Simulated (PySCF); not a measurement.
# C₂H₇BF₂Si: core binding energies at several levels of theory, part 2 of 4

PySCF 2.14.0. Atoms count from 0. Earlier steps stand in the parts before.

## (5) Core-electron binding energies: PBE0, X2C

What the job is given:

```
{"job": {"kind": "xps", "xc": "PBE0"}, "charge": 0, "multiplicity": 1}
F     -1.555759     1.756764    -0.456465
B     -1.629210     0.804668     0.457529
F     -2.341616     1.082333     1.535215
C     -0.964232    -0.593686     0.248242
C      0.220773    -0.620396    -0.720971
Si     1.765604     0.220458    -0.033907
H     -0.706079    -1.022103     1.231508
H     -1.785778    -1.237524    -0.126196
H     -0.044266    -0.119199    -1.667102
H      0.490641    -1.655912    -0.987600
H      2.864165     0.238381    -1.046840
H      2.242842    -0.501213     1.187317
H      1.444335     1.628517     0.361072
```

With the program's defaults for keys left out, this is: delta-SCF UKS PBE0, pcX-2 on the ionised atom, pcseg-1 elsewhere, spin-free X2C.

The log of the run:

```text
ground state, core basis on atom 0 (F), 154 functions
  cycle   1  E = -594.81367429  |g| = 6.16e-01
  cycle   2  E = -594.76677186  |g| = 8.55e-01
  cycle   3  E = -594.87953435  |g| = 5.08e-02
  cycle   4  E = -594.87989454  |g| = 2.84e-02
  cycle   5  E = -594.88006003  |g| = 4.39e-03
  cycle   6  E = -594.88006289  |g| = 1.94e-03
  cycle   7  E = -594.88006425  |g| = 2.55e-04
  E(ground) = -594.87998448 Eh
hole in F 1s of atom 0
  cycle   1  E = -568.53802498  |g| = 2.60e+00
  cycle   2  E = -568.70259331  |g| = 1.95e+00
  cycle   3  E = -569.40522911  |g| = 2.83e-01
  cycle   4  E = -569.41064620  |g| = 2.24e-01
  cycle   5  E = -569.42691164  |g| = 1.73e-02
  cycle   6  E = -569.42699552  |g| = 8.89e-03
  cycle   7  E = -569.42703507  |g| = 8.85e-04
  cycle   8  E = -569.42703624  |g| = 4.09e-04
  E(ion) = -569.42711920 Eh   <S^2> = 0.7549   hole on atom = 1.000   binding energy = 692.608 eV
ground state, core basis on atom 1 (B), 154 functions
  cycle   1  E = -594.83212039  |g| = 9.01e-02
  cycle   2  E = -594.83114775  |g| = 1.12e-01
  cycle   3  E = -594.83307797  |g| = 9.87e-03
  cycle   4  E = -594.83309185  |g| = 4.54e-03
  cycle   5  E = -594.83309444  |g| = 5.23e-04
  cycle   6  E = -594.83309474  |g| = 1.07e-04
  E(ground) = -594.83272104 Eh
hole in B 1s of atom 1
  cycle   1  E = -587.13909240  |g| = 1.17e+00
  cycle   2  E = -585.37960168  |g| = 1.75e+00
  cycle   3  E = -587.37160966  |g| = 4.49e-01
  cycle   4  E = -587.50475986  |g| = 1.09e-01
  cycle   5  E = -587.51130886  |g| = 6.04e-02
  cycle   6  E = -587.51314918  |g| = 1.84e-02
  cycle   7  E = -587.51329220  |g| = 8.91e-03
  cycle   8  E = -587.51332950  |g| = 3.43e-03
  cycle   9  E = -587.51334086  |g| = 1.47e-03
  cycle  10  E = -587.51334445  |g| = 1.02e-03
  cycle  11  E = -587.51334548  |g| = 2.97e-04
  E(ion) = -587.51301692 Eh   <S^2> = 0.7730   hole on atom = 1.000   binding energy = 199.179 eV
ground state, core basis on atom 3 (C), 154 functions
  cycle   1  E = -594.82905819  |g| = 6.15e-02
  cycle   2  E = -594.82897435  |g| = 3.32e-02
  cycle   3  E = -594.82907066  |g| = 2.40e-02
  cycle   4  E = -594.82917054  |g| = 1.07e-03
  cycle   5  E = -594.82917105  |g| = 1.71e-04
  E(ground) = -594.82887524 Eh
hole in C 1s of atom 3
  cycle   1  E = -583.59997199  |g| = 1.52e+00
  cycle   2  E = -583.23576042  |g| = 1.61e+00
  cycle   3  E = -584.12411074  |g| = 2.79e-01
  cycle   4  E = -584.14925123  |g| = 1.27e-01
  cycle   5  E = -584.15421352  |g| = 2.43e-02
  cycle   6  E = -584.15443671  |g| = 3.12e-03
  cycle   7  E = -584.15444463  |g| = 1.34e-03
  cycle   8  E = -584.15444685  |g| = 9.32e-04
  cycle   9  E = -584.15444784  |g| = 3.26e-04
  E(ion) = -584.15421717 Eh   <S^2> = 0.7625   hole on atom = 1.000   binding energy = 290.472 eV
ground state, core basis on atom 4 (C), 154 functions
  cycle   1  E = -594.82967745  |g| = 5.81e-02
  cycle   2  E = -594.82966802  |g| = 1.45e-02
  cycle   3  E = -594.82966590  |g| = 1.46e-02
  cycle   4  E = -594.82971799  |g| = 7.50e-04
  cycle   5  E = -594.82971887  |g| = 1.25e-04
  E(ground) = -594.82951551 Eh
hole in C 1s of atom 4
  cycle   1  E = -583.60142679  |g| = 1.52e+00
  cycle   2  E = -583.17662756  |g| = 1.65e+00
  cycle   3  E = -584.14042151  |g| = 2.55e-01
  cycle   4  E = -584.16657052  |g| = 5.78e-02
  cycle   5  E = -584.16755333  |g| = 2.94e-02
  cycle   6  E = -584.16783786  |g| = 4.64e-03
  cycle   7  E = -584.16785002  |g| = 2.22e-03
  cycle   8  E = -584.16785431  |g| = 9.95e-04
  cycle   9  E = -584.16785503  |g| = 4.38e-04
  E(ion) = -584.16769300 Eh   <S^2> = 0.7634   hole on atom = 1.000   binding energy = 290.123 eV
ground state, core basis on atom 5 (Si), 165 functions
  cycle   1  E = -594.89457917  |g| = 2.08e-01
  cycle   2  E = -594.89461833  |g| = 2.82e-02
  cycle   3  E = -594.89460644  |g| = 2.40e-02
  cycle   4  E = -594.89472538  |g| = 4.73e-03
  cycle   5  E = -594.89473024  |g| = 4.96e-04
  E(ground) = -594.89442735 Eh
hole in Si 1s of atom 5
  cycle   1  E = -526.04271998  |g| = 4.38e+00
  cycle   2  E = -526.57012891  |g| = 1.83e+00
  cycle   3  E = -527.02999451  |g| = 4.25e-01
  cycle   4  E = -527.10663620  |g| = 1.41e-01
  cycle   5  E = -527.11742883  |g| = 3.49e-02
  cycle   6  E = -527.11805370  |g| = 6.68e-03
  cycle   7  E = -527.11807484  |g| = 2.27e-03
  cycle   8  E = -527.11807638  |g| = 6.18e-04
  cycle   9  E = -527.11807739  |g| = 2.06e-04
  E(ion) = -527.11773369 Eh   <S^2> = 0.7519   hole on atom = 1.000   binding energy = 1844.298 eV
hole in Si 2p of atom 5
  cycle   1  E = -590.65282111  |g| = 1.22e+00
  cycle   2  E = -590.75230060  |g| = 8.59e-01
  cycle   3  E = -590.97078899  |g| = 1.06e-01
  cycle   4  E = -590.97645779  |g| = 4.70e-02
  cycle   5  E = -590.97751843  |g| = 1.55e-02
  cycle   6  E = -590.97764681  |g| = 2.24e-03
  cycle   7  E = -590.97764779  |g| = 1.02e-03
  cycle   8  E = -590.97764895  |g| = 4.46e-04
  E(ion) = -590.97731654 Eh   <S^2> = 0.7529   hole on atom = 1.002   binding energy = 106.590 eV
  2p3/2 = 106.394 eV   2p1/2 = 107.010 eV
```

Wall time 51 s (1 thread of Arm Neoverse V1, shared host); peak memory 0.69 GiB.

The holes in one table. −ε is the ground-state orbital energy:

```
       hole  stands for               environment  ΔSCF (eV; 2p as the shell's mean)  −ε (eV)   ⟨S²⟩
  F1s on F0      F0, F2      fluorine bonded to B                             692.61    675.0  0.755
  B1s on B1          B1    boron bonded to C, 2 F                             199.18    187.3  0.773
  C1s on C3          C3       sp3 CH2 bonded to B                             290.47    278.6  0.762
  C1s on C4          C4      sp3 CH2 bonded to Si                             290.12    278.6  0.763
Si1s on Si5         Si5  silicon bonded to C, 3 H                            1844.30   1806.5  0.752
Si2p on Si5         Si5  silicon bonded to C, 3 H                             106.60     99.4  0.753
```

Each hole run stands for the others of its class of like atoms.

With the spin-orbit splitting: Si5 2p3/2 106.39, 2p1/2 107.01 eV. The table gives each 2p level as the mean over the whole 2p shell (two parts 2p3/2, one part 2p1/2), which differs a little from the single hole in the log.

## (6) X-ray photoelectron lines: PBE, X2C

The job, as its differences from that of step 5:

```diff
@@ -1,2 +1,2 @@
-{"job": {"kind": "xps", "xc": "PBE0"}, "charge": 0, "multiplicity": 1}
+{"job": {"kind": "xps", "xc": "PBE"}, "charge": 0, "multiplicity": 1}
 F     -1.555759     1.756764    -0.456465
```

With the program's defaults for keys left out, this is: delta-SCF UKS PBE, pcX-2 on the ionised atom, pcseg-1 elsewhere, spin-free X2C.

The log of the run:

```text
ground state, core basis on atom 0 (F), 154 functions
  cycle   1  E = -594.73636874  |g| = 7.08e-01
  cycle   2  E = -594.54300352  |g| = 1.28e+00
  cycle   3  E = -594.83071043  |g| = 1.10e-01
  cycle   4  E = -594.83271358  |g| = 5.18e-02
  cycle   5  E = -594.83319198  |g| = 1.03e-02
  cycle   6  E = -594.83320940  |g| = 5.47e-03
  cycle   7  E = -594.83321328  |g| = 8.48e-04
  cycle   8  E = -594.83321349  |g| = 4.27e-04
  E(ground) = -594.83306204 Eh
hole in F 1s of atom 0
  cycle   1  E = -568.49719064  |g| = 2.61e+00
  cycle   2  E = -568.22741110  |g| = 2.36e+00
  cycle   3  E = -569.30412475  |g| = 5.09e-01
  cycle   4  E = -569.29250132  |g| = 5.40e-01
  cycle   5  E = -569.38938207  |g| = 6.87e-02
  cycle   6  E = -569.39104668  |g| = 3.47e-02
  cycle   7  E = -569.39165694  |g| = 5.25e-03
  cycle   8  E = -569.39167188  |g| = 1.88e-03
  cycle   9  E = -569.39167175  |g| = 5.44e-04
  cycle  10  E = -569.39167197  |g| = 1.12e-04
  E(ion) = -569.39176206 Eh   <S^2> = 0.7539   hole on atom = 1.000   binding energy = 692.293 eV
ground state, core basis on atom 1 (B), 154 functions
  cycle   1  E = -594.78571962  |g| = 9.65e-02
  cycle   2  E = -594.78307200  |g| = 1.51e-01
  cycle   3  E = -594.78665186  |g| = 2.03e-02
  cycle   4  E = -594.78669610  |g| = 1.16e-02
  cycle   5  E = -594.78671943  |g| = 1.59e-03
  cycle   6  E = -594.78672104  |g| = 3.34e-04
  E(ground) = -594.78620978 Eh
hole in B 1s of atom 1
  cycle   1  E = -587.11019646  |g| = 1.18e+00
  cycle   2  E = -584.79046481  |g| = 2.12e+00
  cycle   3  E = -587.35219303  |g| = 4.37e-01
  cycle   4  E = -587.48579535  |g| = 1.20e-01
  cycle   5  E = -587.48986892  |g| = 1.01e-01
  cycle   6  E = -587.49351252  |g| = 4.55e-02
  cycle   7  E = -587.49427476  |g| = 1.15e-02
  cycle   8  E = -587.49433083  |g| = 3.10e-03
  cycle   9  E = -587.49433677  |g| = 1.09e-03
  cycle  10  E = -587.49433741  |g| = 9.67e-04
  cycle  11  E = -587.49433728  |g| = 3.85e-04
  E(ion) = -587.49388054 Eh   <S^2> = 0.7949   hole on atom = 1.000   binding energy = 198.434 eV
ground state, core basis on atom 3 (C), 154 functions
  cycle   1  E = -594.78306007  |g| = 7.66e-02
  cycle   2  E = -594.78267975  |g| = 5.47e-02
  cycle   3  E = -594.78287173  |g| = 4.50e-02
  cycle   4  E = -594.78322847  |g| = 3.20e-03
  cycle   5  E = -594.78323161  |g| = 5.89e-04
  cycle   6  E = -594.78323142  |g| = 2.48e-04
  E(ground) = -594.78283928 Eh
hole in C 1s of atom 3
  cycle   1  E = -583.56718696  |g| = 1.53e+00
  cycle   2  E = -582.55855101  |g| = 2.07e+00
  cycle   3  E = -584.05804787  |g| = 4.06e-01
  cycle   4  E = -584.09523390  |g| = 2.95e-01
  cycle   5  E = -584.12258832  |g| = 5.50e-02
  cycle   6  E = -584.12376202  |g| = 8.12e-03
  cycle   7  E = -584.12379227  |g| = 3.70e-03
  cycle   8  E = -584.12379803  |g| = 1.63e-03
  cycle   9  E = -584.12379934  |g| = 5.59e-04
  cycle  10  E = -584.12379887  |g| = 2.04e-04
  E(ion) = -584.12349591 Eh   <S^2> = 0.7602   hole on atom = 1.000   binding energy = 290.056 eV
ground state, core basis on atom 4 (C), 154 functions
  cycle   1  E = -594.78340331  |g| = 7.22e-02
  cycle   2  E = -594.78332385  |g| = 2.29e-02
  cycle   3  E = -594.78320275  |g| = 3.16e-02
  cycle   4  E = -594.78345280  |g| = 1.79e-03
  cycle   5  E = -594.78345537  |g| = 5.09e-04
  cycle   6  E = -594.78345266  |g| = 1.44e-04
  E(ground) = -594.78318790 Eh
hole in C 1s of atom 4
  cycle   1  E = -583.56754353  |g| = 1.53e+00
  cycle   2  E = -582.51691411  |g| = 2.08e+00
  cycle   3  E = -584.08195670  |g| = 3.52e-01
  cycle   4  E = -584.12549184  |g| = 1.68e-01
  cycle   5  E = -584.13334000  |g| = 7.93e-02
  cycle   6  E = -584.13548967  |g| = 1.16e-02
  cycle   7  E = -584.13553032  |g| = 5.85e-03
  cycle   8  E = -584.13554128  |g| = 1.45e-03
  cycle   9  E = -584.13554230  |g| = 4.45e-04
  E(ion) = -584.13533946 Eh   <S^2> = 0.7610   hole on atom = 1.000   binding energy = 289.743 eV
ground state, core basis on atom 5 (Si), 165 functions
  cycle   1  E = -594.84939696  |g| = 2.67e-01
  cycle   2  E = -594.84939569  |g| = 4.27e-02
  cycle   3  E = -594.84926796  |g| = 4.07e-02
  cycle   4  E = -594.84956738  |g| = 1.21e-02
  cycle   5  E = -594.84960382  |g| = 1.60e-03
  cycle   6  E = -594.84960431  |g| = 4.06e-04
  E(ground) = -594.84921004 Eh
hole in Si 1s of atom 5
  cycle   1  E = -526.03077233  |g| = 4.42e+00
  cycle   2  E = -526.11169301  |g| = 2.26e+00
  cycle   3  E = -526.80382744  |g| = 7.36e-01
  cycle   4  E = -527.06179578  |g| = 3.00e-01
  cycle   5  E = -527.10882224  |g| = 1.07e-01
  cycle   6  E = -527.11463057  |g| = 2.44e-02
  cycle   7  E = -527.11486618  |g| = 1.14e-02
  cycle   8  E = -527.11491408  |g| = 2.51e-03
  cycle   9  E = -527.11491553  |g| = 7.76e-04
  cycle  10  E = -527.11491648  |g| = 3.97e-04
  E(ion) = -527.11446856 Eh   <S^2> = 0.7515   hole on atom = 1.000   binding energy = 1843.156 eV
hole in Si 2p of atom 5
  cycle   1  E = -590.61689961  |g| = 1.23e+00
  cycle   2  E = -590.48518129  |g| = 1.15e+00
  cycle   3  E = -590.91632137  |g| = 2.08e-01
  cycle   4  E = -590.93926151  |g| = 9.78e-02
  cycle   5  E = -590.94347889  |g| = 4.23e-02
  cycle   6  E = -590.94443947  |g| = 7.42e-03
  cycle   7  E = -590.94445994  |g| = 2.29e-03
  cycle   8  E = -590.94446127  |g| = 8.68e-04
  cycle   9  E = -590.94446110  |g| = 3.30e-04
  E(ion) = -590.94402765 Eh   <S^2> = 0.7518   hole on atom = 1.002   binding energy = 106.265 eV
  2p3/2 = 106.067 eV   2p1/2 = 106.690 eV
```

Wall time 28 s (1 thread of Arm Neoverse V1, shared host); peak memory 0.6 GiB.

The holes in one table. −ε is the ground-state orbital energy:

```
       hole  stands for               environment  ΔSCF (eV; 2p as the shell's mean)  −ε (eV)   ⟨S²⟩
  F1s on F0      F0, F2      fluorine bonded to B                             692.29    661.0  0.754
  B1s on B1          B1    boron bonded to C, 2 F                             198.43    179.5  0.795
  C1s on C3          C3       sp3 CH2 bonded to B                             290.06    269.3  0.760
  C1s on C4          C4      sp3 CH2 bonded to Si                             289.74    269.3  0.761
Si1s on Si5         Si5  silicon bonded to C, 3 H                            1843.16   1783.3  0.751
Si2p on Si5         Si5  silicon bonded to C, 3 H                             106.27     93.9  0.752
```

Each hole run stands for the others of its class of like atoms.

With the spin-orbit splitting: Si5 2p3/2 106.07, 2p1/2 106.69 eV. The table gives each 2p level as the mean over the whole 2p shell (two parts 2p3/2, one part 2p1/2), which differs a little from the single hole in the log.

## (7) Core-electron binding energies: HF, X2C

The job, as its differences from that of step 6:

```diff
@@ -1,2 +1,2 @@
-{"job": {"kind": "xps", "xc": "PBE"}, "charge": 0, "multiplicity": 1}
+{"job": {"kind": "xps", "xc": "HF"}, "charge": 0, "multiplicity": 1}
 F     -1.555759     1.756764    -0.456465
```

Method: delta-SCF UKS HF, pcX-2 on the ionised atom, pcseg-1 elsewhere, spin-free X2C.

The log of the run:

```text
ground state, core basis on atom 0 (F), 154 functions
  cycle   1  E = -593.05807729  |g| = 6.41e-01
  cycle   2  E = -593.14101003  |g| = 3.48e-01
  cycle   3  E = -593.15979717  |g| = 6.27e-02
  cycle   4  E = -593.16109227  |g| = 1.07e-02
  cycle   5  E = -593.16113984  |g| = 2.27e-03
  cycle   6  E = -593.16114289  |g| = 6.47e-04
  cycle   7  E = -593.16114308  |g| = 2.04e-04
  E(ground) = -593.16114308 Eh
hole in F 1s of atom 0
  cycle   1  E = -566.82615494  |g| = 2.56e+00
  cycle   2  E = -567.49457099  |g| = 1.13e+00
  cycle   3  E = -567.69859545  |g| = 8.22e-02
  cycle   4  E = -567.70021077  |g| = 2.18e-02
  cycle   5  E = -567.70040811  |g| = 1.12e-02
  cycle   6  E = -567.70047686  |g| = 3.06e-03
  cycle   7  E = -567.70048309  |g| = 6.92e-04
  cycle   8  E = -567.70048346  |g| = 2.44e-04
  E(ion) = -567.70048346 Eh   <S^2> = 0.7603   hole on atom = 1.000   binding energy = 692.820 eV
ground state, core basis on atom 1 (B), 154 functions
  cycle   1  E = -593.11082442  |g| = 6.32e-02
  cycle   2  E = -593.11124382  |g| = 3.65e-02
  cycle   3  E = -593.11143619  |g| = 3.06e-03
  cycle   4  E = -593.11143832  |g| = 5.51e-04
  cycle   5  E = -593.11143842  |g| = 2.44e-04
  E(ground) = -593.11143842 Eh
hole in B 1s of atom 1
  cycle   1  E = -585.39908557  |g| = 1.15e+00
  cycle   2  E = -585.67270725  |g| = 4.61e-01
  cycle   3  E = -585.74447559  |g| = 1.58e-01
  cycle   4  E = -585.75302528  |g| = 3.20e-02
  cycle   5  E = -585.75367020  |g| = 1.26e-02
  cycle   6  E = -585.75390977  |g| = 5.57e-03
  cycle   7  E = -585.75396090  |g| = 2.65e-03
  cycle   8  E = -585.75397208  |g| = 1.14e-03
  cycle   9  E = -585.75397470  |g| = 3.58e-04
  E(ion) = -585.75397470 Eh   <S^2> = 0.7684   hole on atom = 1.000   binding energy = 200.207 eV
ground state, core basis on atom 3 (C), 154 functions
  cycle   1  E = -593.10650096  |g| = 2.95e-02
  cycle   2  E = -593.10660008  |g| = 8.68e-03
  cycle   3  E = -593.10661175  |g| = 3.75e-03
  cycle   4  E = -593.10661437  |g| = 4.46e-04
  E(ground) = -593.10661437 Eh
hole in C 1s of atom 3
  cycle   1  E = -581.86819782  |g| = 1.50e+00
  cycle   2  E = -582.22527029  |g| = 7.61e-01
  cycle   3  E = -582.41483926  |g| = 1.08e-01
  cycle   4  E = -582.41953602  |g| = 2.52e-02
  cycle   5  E = -582.42002058  |g| = 1.55e-02
  cycle   6  E = -582.42039242  |g| = 8.14e-03
  cycle   7  E = -582.42055814  |g| = 2.30e-03
  cycle   8  E = -582.42057011  |g| = 6.96e-04
  cycle   9  E = -582.42057085  |g| = 2.90e-04
  E(ion) = -582.42057085 Eh   <S^2> = 0.7833   hole on atom = 1.000   binding energy = 290.782 eV
ground state, core basis on atom 4 (C), 154 functions
  cycle   1  E = -593.10790629  |g| = 2.64e-02
  cycle   2  E = -593.10797875  |g| = 4.13e-03
  cycle   3  E = -593.10798265  |g| = 1.65e-03
  cycle   4  E = -593.10798335  |g| = 2.56e-04
  E(ground) = -593.10798335 Eh
hole in C 1s of atom 4
  cycle   1  E = -581.87289218  |g| = 1.50e+00
  cycle   2  E = -582.21843547  |g| = 8.01e-01
  cycle   3  E = -582.43232372  |g| = 1.07e-01
  cycle   4  E = -582.43723336  |g| = 2.10e-02
  cycle   5  E = -582.43781838  |g| = 1.32e-02
  cycle   6  E = -582.43815621  |g| = 7.24e-03
  cycle   7  E = -582.43827121  |g| = 2.47e-03
  cycle   8  E = -582.43828288  |g| = 7.88e-04
  cycle   9  E = -582.43828369  |g| = 2.90e-04
  E(ion) = -582.43828369 Eh   <S^2> = 0.7864   hole on atom = 1.000   binding energy = 290.337 eV
ground state, core basis on atom 5 (Si), 165 functions
  cycle   1  E = -593.17306191  |g| = 7.24e-02
  cycle   2  E = -593.17325085  |g| = 8.22e-03
  cycle   3  E = -593.17326416  |g| = 3.12e-03
  cycle   4  E = -593.17326695  |g| = 7.30e-04
  cycle   5  E = -593.17326722  |g| = 1.76e-04
  E(ground) = -593.17326722 Eh
hole in Si 1s of atom 5
  cycle   1  E = -524.23403618  |g| = 4.32e+00
  cycle   2  E = -525.18648321  |g| = 1.00e+00
  cycle   3  E = -525.28091208  |g| = 7.77e-02
  cycle   4  E = -525.28251521  |g| = 1.52e-02
  cycle   5  E = -525.28265263  |g| = 5.28e-03
  cycle   6  E = -525.28268931  |g| = 2.69e-03
  cycle   7  E = -525.28270352  |g| = 1.53e-03
  cycle   8  E = -525.28271064  |g| = 6.57e-04
  cycle   9  E = -525.28271199  |g| = 2.55e-04
  E(ion) = -525.28271199 Eh   <S^2> = 0.7550   hole on atom = 1.000   binding energy = 1847.396 eV
hole in Si 2p of atom 5
  cycle   1  E = -588.94543569  |g| = 1.20e+00
  cycle   2  E = -589.23565885  |g| = 3.90e-01
  cycle   3  E = -589.26183990  |g| = 2.85e-02
  cycle   4  E = -589.26235355  |g| = 1.10e-02
  cycle   5  E = -589.26248533  |g| = 5.78e-03
  cycle   6  E = -589.26255168  |g| = 3.07e-03
  cycle   7  E = -589.26257466  |g| = 1.44e-03
  cycle   8  E = -589.26258047  |g| = 5.36e-04
  cycle   9  E = -589.26258107  |g| = 2.30e-04
  E(ion) = -589.26258107 Eh   <S^2> = 0.7611   hole on atom = 1.002   binding energy = 106.415 eV
  2p3/2 = 106.224 eV   2p1/2 = 106.818 eV
```

Wall time 32 s (1 thread of Arm Neoverse V1, shared host); peak memory 0.62 GiB.

The holes in one table. −ε is the ground-state orbital energy:

```
       hole  stands for               environment  ΔSCF (eV; 2p as the shell's mean)  −ε (eV)   ⟨S²⟩
  F1s on F0      F0, F2      fluorine bonded to B                             692.82    716.6  0.760
  B1s on B1          B1    boron bonded to C, 2 F                             200.21    209.9  0.768
  C1s on C3          C3       sp3 CH2 bonded to B                             290.78    305.8  0.783
  C1s on C4          C4      sp3 CH2 bonded to Si                             290.34    305.7  0.786
Si1s on Si5         Si5  silicon bonded to C, 3 H                            1847.40   1875.9  0.755
Si2p on Si5         Si5  silicon bonded to C, 3 H                             106.42    115.0  0.761
```

Each hole run stands for the others of its class of like atoms.

With the spin-orbit splitting: Si5 2p3/2 106.22, 2p1/2 106.82 eV. The table gives each 2p level as the mean over the whole 2p shell (two parts 2p3/2, one part 2p1/2), which differs a little from the single hole in the log.

(Continued in part 3 of 4.)
